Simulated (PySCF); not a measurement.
# C6H11N: a tour of settings, part 2 of 2

PySCF 2.14.0. Atoms count from 0. The steps go on from the part before.

## Step 5: NMR shieldings: KT2/pcSseg-1

What the job is given:

```
{"job": {"kind": "nmr", "xc": "KT2", "basis": "pcSseg-1", "pop": true}, "charge": 0, "multiplicity": 1}
C     -2.402186     0.733171     0.130204
C     -1.141700    -0.043250    -0.095165
C     -1.318578    -1.430236    -0.668528
N     -0.049645     0.514378     0.201457
C      1.209442    -0.083269     0.042010
C      2.243785     0.282681     1.077171
C      2.342271     0.853047    -0.297056
H     -2.168792     1.708095     0.546899
H     -3.055582     0.193187     0.814124
H     -2.932672     0.859205    -0.812879
H     -2.371630    -1.653409    -0.812044
H     -0.808077    -1.507796    -1.628194
H     -0.889159    -2.174413     0.001608
H      1.263682    -1.090273    -0.373048
H      2.945596    -0.478993     1.380572
H      1.922339     0.939571     1.869258
H      2.088613     1.892683    -0.428123
H      3.113536     0.491940    -0.959921
```

With the program's defaults for keys left out, this is: GIAO KT2/pcSseg-1 NMR shielding, non-relativistic, gas phase.

The log of the run:

```text
coarse grid: 14400 points
cycle   1  E = -294.8800748054  dE =  7.380e-01  |g| = 5.915e-01  |ddm| = 3.728e+00
cycle   2  E = -294.7232419064  dE =  1.568e-01  |g| = 9.813e-01  |ddm| = 1.896e+00
cycle   3  E = -294.9596980901  dE = -2.365e-01  |g| = 2.769e-01  |ddm| = 1.409e+00
cycle   4  E = -294.9780649059  dE = -1.837e-02  |g| = 3.802e-02  |ddm| = 2.715e-01
cycle   5  E = -294.9783839983  dE = -3.191e-04  |g| = 9.626e-03  |ddm| = 4.094e-02
cycle   6  E = -294.9784012295  dE = -1.723e-05  |g| = 4.512e-03  |ddm| = 1.290e-02
cycle   7  E = -294.9784063990  dE = -5.170e-06  |g| = 8.956e-04  |ddm| = 5.138e-03
final grid: 137336 points
cycle   8  E = -294.9684398547  dE = -2.738e-04  |g| = 1.331e-02  |ddm| = 6.156e-02
cycle   9  E = -294.9683915833  dE =  4.827e-05  |g| = 1.856e-02  |ddm| = 3.277e-02
cycle  10  E = -294.9684814999  dE = -8.992e-05  |g| = 3.894e-03  |ddm| = 2.331e-02
cycle  11  E = -294.9684849682  dE = -3.468e-06  |g| = 1.007e-03  |ddm| = 4.370e-03
cycle  12  E = -294.9684852003  dE = -2.322e-07  |g| = 1.808e-04  |ddm| = 9.840e-04
cycle  13  E = -294.9684852066  dE = -6.203e-09  |g| = 7.500e-05  |ddm| = 2.226e-04
cycle  14  E = -294.9684852079  dE = -1.311e-09  |g| = 1.278e-05  |ddm| = 7.899e-05
cycle  15  E = -294.9684852079  dE = -3.763e-11  |g| = 4.477e-06  |ddm| = 2.194e-05
converged SCF energy = -294.9684852079

GIAO shielding tensors (ppm)
atom      isotropic    diamagn.    paramagn.     s11        s22        s33       span
  0 C      151.930     251.517     -99.587    124.690    143.960    187.139     62.449
  1 C       32.354     258.161    -225.807    -55.035     27.525    124.571    179.606
  2 C      168.952     253.381     -84.429    154.586    166.473    185.796     31.210
  3 N      -81.634     332.854    -414.488   -325.455   -103.664    184.217    509.673
  4 C      149.849     246.947     -97.099    109.151    134.961    205.434     96.283
  5 C      173.227     254.819     -81.592    143.747    174.186    201.750     58.003
  6 C      173.128     254.848     -81.720    143.528    174.144    201.710     58.182
  7 H       29.809      31.071      -1.262     26.335     28.846     34.247      7.912
  8 H       29.571      29.739      -0.168     26.706     28.192     33.815      7.109
  9 H       29.554      29.724      -0.169     26.726     28.141     33.796      7.070
 10 H       29.957      30.233      -0.277     26.095     29.825     33.951      7.856
 11 H       29.585      31.710      -2.125     25.329     28.909     34.517      9.188
 12 H       29.570      31.772      -2.202     25.265     29.004     34.442      9.177
 13 H       28.729      33.669      -4.940     22.122     29.611     34.454     12.331
 14 H       30.734      31.102      -0.368     25.533     27.019     39.650     14.117
 15 H       30.812      32.043      -1.231     25.541     28.103     38.793     13.252
 16 H       30.798      32.033      -1.235     25.521     28.094     38.781     13.260
 17 H       30.740      31.095      -0.355     25.523     27.035     39.661     14.138
```

Wall time 36 s (1 thread of Intel Xeon Platinum 8488C, shared host); peak memory 0.65 GiB.

This run: δ C1 153.2, C4 35.7, C0 33.7, C2 16.6, H13 2.89, H7 1.98 ppm (means over like atoms).

## Step 6: J couplings: KT3/cc-pVDZ in water

Same as in step 5 but for these lines:

```diff
@@ -1,2 +1,2 @@
-{"job": {"kind": "nmr", "xc": "KT2", "basis": "pcSseg-1", "pop": true}, "charge": 0, "multiplicity": 1}
+{"job": {"kind": "j", "xc": "KT3", "basis": "cc-pVDZ", "solvent": "water"}, "charge": 0, "multiplicity": 1}
 C     -2.402186     0.733171     0.130204
```

With the program's defaults for keys left out, this is: KT3/cc-pVDZ indirect spin-spin coupling, non-relativistic, IEF-PCM water.

The log of the run:

```text
coarse grid: 14400 points
cycle   1  E = -294.5503863698  dE =  7.361e-01  |g| = 5.846e-01  |ddm| = 8.118e+00
cycle   2  E = -294.4380466382  dE =  1.123e-01  |g| = 8.845e-01  |ddm| = 2.961e+00
cycle   3  E = -294.6355397497  dE = -1.975e-01  |g| = 2.226e-01  |ddm| = 1.708e+00
cycle   4  E = -294.6476783076  dE = -1.214e-02  |g| = 3.176e-02  |ddm| = 3.433e-01
cycle   5  E = -294.6478985434  dE = -2.202e-04  |g| = 9.433e-03  |ddm| = 5.445e-02
cycle   6  E = -294.6479172760  dE = -1.873e-05  |g| = 4.043e-03  |ddm| = 2.204e-02
cycle   7  E = -294.6479217230  dE = -4.447e-06  |g| = 4.475e-04  |ddm| = 7.293e-03
final grid: 137336 points
cycle   8  E = -294.6597585198  dE = -1.302e-04  |g| = 3.632e-03  |ddm| = 1.170e-01
cycle   9  E = -294.6597544692  dE =  4.051e-06  |g| = 5.391e-03  |ddm| = 1.500e-02
cycle  10  E = -294.6597615777  dE = -7.109e-06  |g| = 1.324e-03  |ddm| = 9.219e-03
cycle  11  E = -294.6597619798  dE = -4.021e-07  |g| = 1.967e-04  |ddm| = 2.025e-03
cycle  12  E = -294.6597619875  dE = -7.644e-09  |g| = 9.781e-05  |ddm| = 4.455e-04
cycle  13  E = -294.6597619901  dE = -2.633e-09  |g| = 1.551e-05  |ddm| = 1.916e-04
cycle  14  E = -294.6597619902  dE = -6.276e-11  |g| = 2.284e-06  |ddm| = 3.180e-05
converged SCF energy = -294.6597619902

Indirect spin-spin couplings (Hz)
  i      j    bonds     total        FC       PSO       DSO        SD
  0 C    1 C    1     55.336    56.466    -1.371     0.241         -
  0 C    2 C    2      6.402     6.581    -0.168    -0.011         -
  0 C    3 N    2     -9.938   -10.176     0.269     0.005    -0.036
  0 C    4 C    3      7.364     7.414     0.023    -0.074         -
  0 C    5 C    4     -0.704    -0.692     0.036    -0.048         -
  0 C    6 C    4     -0.694    -0.682     0.036    -0.048         -
  0 C    7 H    1    135.316   133.960     0.644     0.712         -
  0 C    8 H    1    134.117   132.637     0.779     0.701         -
  0 C    9 H    1    134.011   132.528     0.782     0.702         -
  0 C   10 H    3      2.346     2.268    -0.061     0.139         -
  0 C   11 H    3      1.710     1.835     0.190    -0.315         -
  0 C   12 H    3      1.841     1.970     0.196    -0.325         -
  0 C   13 H    4      0.343     0.451     0.188    -0.295         -
  0 C   14 H    5     -0.170    -0.101     0.167    -0.236         -
  0 C   15 H    5      0.182     0.213     0.052    -0.083         -
  0 C   16 H    5      0.180     0.210     0.052    -0.083         -
  0 C   17 H    5     -0.169    -0.100     0.167    -0.236         -
  1 C    2 C    1     42.054    42.987    -1.180     0.247         -
  1 C    3 N    1    -14.170   -18.568     5.974    -0.106    -1.471
  1 C    4 C    2     -1.649    -1.258    -0.367    -0.024         -
  1 C    5 C    3      3.638     3.761    -0.050    -0.073         -
  1 C    6 C    3      3.701     3.824    -0.049    -0.074         -
  1 C    7 H    2     -3.688    -3.395    -0.224    -0.069         -
  1 C    8 H    2     -5.216    -5.138    -0.061    -0.017         -
  1 C    9 H    2     -5.319    -5.249    -0.056    -0.014         -
  1 C   10 H    2     -1.806    -1.535    -0.250    -0.021         -
  1 C   11 H    2     -4.657    -4.677     0.018     0.002         -
  1 C   12 H    2     -4.562    -4.572     0.011    -0.001         -
  1 C   13 H    3      4.098     4.459    -0.415     0.054         -
  1 C   14 H    4      0.516     0.670     0.143    -0.298         -
  1 C   15 H    4     -0.494    -0.394     0.109    -0.209         -
  1 C   16 H    4     -0.504    -0.401     0.111    -0.213         -
  1 C   17 H    4      0.525     0.680     0.146    -0.300         -
  2 C    3 N    2      2.800     2.382     0.451     0.017    -0.050
  2 C    4 C    3      6.132     6.203    -0.107     0.036         -
  2 C    5 C    4     -0.491    -0.472     0.023    -0.042         -
  2 C    6 C    4     -0.483    -0.464     0.024    -0.043         -
  2 C    7 H    3      5.407     5.595     0.272    -0.460         -
  2 C    8 H    3      0.890     0.894     0.016    -0.019         -
  2 C    9 H    3      0.869     0.874     0.016    -0.021         -
  2 C   10 H    1    136.158   134.685     0.774     0.699         -
  2 C   11 H    1    134.419   132.878     0.817     0.723         -
  2 C   12 H    1    134.558   133.021     0.814     0.724         -
  2 C   13 H    4      0.238     0.044    -0.161     0.354         -
  2 C   14 H    5     -0.191    -0.143     0.092    -0.140         -
  2 C   17 H    5     -0.186    -0.138     0.094    -0.142         -
  3 N    4 C    1     -7.836    -8.820     1.329    -0.124    -0.221
  3 N    5 C    2     -2.223    -2.292     0.175    -0.007    -0.098
  3 N    6 C    2     -2.357    -2.427     0.175    -0.007    -0.098
  3 N    7 H    3     -1.542    -1.725     0.256    -0.085     0.012
  3 N    8 H    3     -3.539    -3.773     0.069     0.139     0.025
  3 N    9 H    3     -3.505    -3.734     0.069     0.137     0.023
  3 N   10 H    3     -0.595    -0.866     0.050     0.203     0.017
  3 N   11 H    3     -2.025    -2.189     0.110     0.047     0.007
  3 N   12 H    3     -1.952    -2.126     0.118     0.045     0.011
  3 N   13 H    2      0.837     0.639     0.128     0.089    -0.019
  3 N   14 H    3     -0.832    -0.959    -0.014     0.155    -0.014
  3 N   15 H    3     -1.662    -1.690     0.115    -0.089     0.003
  3 N   16 H    3     -1.636    -1.667     0.118    -0.088     0.000
  3 N   17 H    3     -0.867    -0.995    -0.013     0.155    -0.014
  4 C    5 C    1     23.888    24.335    -0.681     0.233         -
  4 C    6 C    1     24.117    24.566    -0.683     0.233         -
  4 C    7 H    4     -0.375    -0.276     0.125    -0.224         -
  4 C    8 H    4     -0.756    -0.654     0.170    -0.272         -
  4 C    9 H    4     -0.831    -0.730     0.169    -0.270         -
  4 C   10 H    4      1.067     1.199     0.157    -0.290         -
  4 C   11 H    4     -0.958    -1.016    -0.158     0.216         -
  4 C   12 H    4     -0.906    -0.969    -0.164     0.227         -
  4 C   13 H    1    157.031   155.770     0.027     1.234         -
  4 C   14 H    2      0.602     0.582     0.237    -0.217         -
  4 C   15 H    2     -1.595    -1.659     0.265    -0.201         -
  4 C   16 H    2     -1.612    -1.675     0.266    -0.203         -
  4 C   17 H    2      0.627     0.607     0.237    -0.217         -
  5 C    6 C    1     20.932    21.542    -0.798     0.189         -
  5 C    8 H    5      1.403     1.451     0.121    -0.169         -
  5 C    9 H    5      1.224     1.300     0.167    -0.243         -
  5 C   11 H    5      0.650     0.715     0.116    -0.180         -
  5 C   12 H    5      1.015     1.037     0.015    -0.037         -
  5 C   13 H    2      1.404     1.424     0.223    -0.243         -
  5 C   14 H    1    163.697   162.413     0.452     0.833         -
  5 C   15 H    1    164.928   163.669     0.386     0.873         -
  5 C   16 H    2     -1.094    -1.057     0.292    -0.329         -
  5 C   17 H    2     -1.464    -1.429     0.329    -0.364         -
  6 C    8 H    5      1.153     1.229     0.167    -0.243         -
  6 C    9 H    5      1.393     1.441     0.120    -0.168         -
  6 C   11 H    5      1.030     1.053     0.020    -0.044         -
  6 C   12 H    5      0.590     0.654     0.114    -0.178         -
  6 C   13 H    2      1.446     1.466     0.222    -0.242         -
  6 C   14 H    2     -1.467    -1.432     0.330    -0.364         -
  6 C   15 H    2     -1.101    -1.064     0.290    -0.328         -
  6 C   16 H    1    164.930   163.672     0.385     0.873         -
  6 C   17 H    1    163.575   162.288     0.454     0.833         -
  7 H    8 H    2    -12.193   -11.664     2.106    -2.636         -
  7 H    9 H    2    -12.273   -11.744     2.105    -2.633         -
  7 H   10 H    4      0.506     1.005     1.159    -1.658         -
  7 H   13 H    5     -0.471    -0.039     0.865    -1.297         -
  7 H   14 H    6     -0.237     0.017     0.561    -0.814         -
  7 H   17 H    6     -0.235     0.019     0.560    -0.813         -
  8 H    9 H    2    -16.700   -16.262     2.103    -2.540         -
  8 H   11 H    4     -0.971    -0.489     1.125    -1.607         -
  8 H   12 H    4     -1.333    -1.203     0.313    -0.444         -
  8 H   13 H    5     -0.387    -0.076     0.671    -0.983         -
  8 H   14 H    6      0.227     0.458     0.501    -0.732         -
  8 H   15 H    6     -0.394    -0.279     0.225    -0.340         -
  8 H   16 H    6     -0.382    -0.139     0.535    -0.778         -
  9 H   11 H    4     -1.341    -1.229     0.269    -0.381         -
  9 H   12 H    4     -0.969    -0.478     1.138    -1.628         -
  9 H   13 H    5     -0.367    -0.059     0.662    -0.970         -
  9 H   15 H    6     -0.397    -0.154     0.536    -0.779         -
  9 H   16 H    6     -0.395    -0.280     0.223    -0.337         -
  9 H   17 H    6      0.230     0.460     0.499    -0.729         -
 10 H   11 H    2    -13.117   -12.633     2.062    -2.547         -
 10 H   12 H    2    -13.015   -12.531     2.060    -2.545         -
 10 H   13 H    5     -0.620    -0.324     0.717    -1.013         -
 10 H   15 H    6     -0.241     0.066     0.655    -0.962         -
 10 H   16 H    6     -0.242     0.068     0.663    -0.972         -
 10 H   17 H    6     -0.162     0.118     0.639    -0.918         -
 11 H   12 H    2    -17.087   -16.685     1.986    -2.389         -
 11 H   14 H    6      0.455     0.615     0.393    -0.554         -
 11 H   15 H    6     -0.401    -0.100     0.689    -0.990         -
 11 H   16 H    6     -0.309    -0.152     0.293    -0.449         -
 12 H   15 H    6     -0.301    -0.148     0.282    -0.434         -
 12 H   16 H    6     -0.391    -0.090     0.687    -0.988         -
 12 H   17 H    6      0.442     0.600     0.387    -0.545         -
 13 H   14 H    3      4.902     4.824     0.160    -0.082         -
 13 H   15 H    3      1.549     2.411     1.783    -2.645         -
 13 H   16 H    3      1.534     2.395     1.781    -2.642         -
 13 H   17 H    3      4.872     4.792     0.158    -0.078         -
 14 H   15 H    2     -5.780    -5.038     2.277    -3.019         -
 14 H   16 H    3      4.361     5.255     1.938    -2.832         -
 14 H   17 H    3      6.633     6.669     0.471    -0.507         -
 15 H   16 H    3      7.466     7.413     0.311    -0.258         -
 15 H   17 H    3      4.386     5.280     1.939    -2.833         -
 16 H   17 H    2     -5.836    -5.097     2.275    -3.014         -
```

Wall time 19 s (1 thread of Intel Xeon Platinum 8488C, shared host); peak memory 0.62 GiB.

The basis is not made for couplings: without tight functions at the nuclei these values are rough.

This run: J(C5,H15) 164.9 Hz, J(C5,H14) 163.6 Hz, J(C4,H13) 157.0 Hz (means over like pairs).

## Step 7: Comparing the runs: spin-spin couplings

Couplings (Hz), each a mean over the pairs like the one named, with basis size and wall time:

```csv
run,C5–H15,C5–H14,C4–H13,C2–H10,C0–H7,C0–C1,C1–C2,functions,time
wB97X-D/6-31G*,162.4,156.8,154.0,133.2,132.5,60.1,47.0,120,24 s
KT3/cc-pVDZ in water,164.9,163.6,157.0,135.0,134.5,55.3,42.1,153,19 s
```

## Step 8: Run by run: NMR shifts

Shifts (ppm) of some atoms, chosen among heavy atoms and hydrogens apart, means over like atoms, with basis size and wall time:

```csv
run,C1,C4,C2,C5,H7,H15,N3,functions,time
OLYP/pcseg-1,158.8,37.9,18.4,15.4,2.09,0.92,341.4,153,26 s
KT2/pcSseg-1,153.2,35.7,16.6,12.4,1.98,0.82,348.2,174,36 s
```

## Step 9: Summary of results

What follows sums up all 2 parts.

| quantity | value |
| --- | --- |
| largest coupling of the table (wB97X-D/6-31G*) | ¹J(C,H) C5–H15, 162.4 Hz (mean over like pairs) |
| ¹³C shifts against TMS (OLYP/pcseg-1, means over atoms taken as alike) | 158.8, 37.9, 34.1, 18.4, 15.4 ppm |
| ¹H shifts against TMS (OLYP/pcseg-1, means over atoms taken as alike) | 2.82, 2.09, 1.93, 0.94, 0.92 ppm |
| ¹⁵N shifts against NH3 (OLYP/pcseg-1) | 341.4 ppm |
| potential on the surface of density 0.002 e/bohr³, 1st and 99th percentile | -1.57 V and 0.71 V |
| range of J(C5,H15), mean over like pairs | 162.4 to 164.9 Hz |
| range of the shift of N3 | 341.4 to 348.2 ppm |
| property runs in this session | 5, of which 1 failed and 0 gave unsound results |

What this shows: Single values in the summary come from the first sound run of each kind (wB97X-D/6-31G*; OLYP/pcseg-1), which need not be the best level. In the run at wB97X-D/6-31G*, the largest coupling of the table is C5–H15 (mean over like pairs), 162.4 Hz, of which the Fermi-contact term gives 161.0 Hz. Couplings across rotatable bonds belong to this one conformer; where others are populated, the observed values are averages. At OLYP/pcseg-1: The widest tensor belongs to N3: span 519 ppm, with a paramagnetic part of -406 ppm. By nearest atom (OLYP/pcseg-1), the HOMO sits on N3 62 %; H13 7 % and the LUMO on C1 37 %; N3 29 %. The coupling C5–H15, as a mean over pairs of its kind, runs from 162.4 Hz (wB97X-D/6-31G*) to 164.9 Hz (KT3/cc-pVDZ in water). In ppm, N3 moves most: its shift spreads over 6.8 ppm, from 341.4 (OLYP/pcseg-1) to 348.2 (KT2/pcSseg-1). Couplings from bases without tight functions are rough.
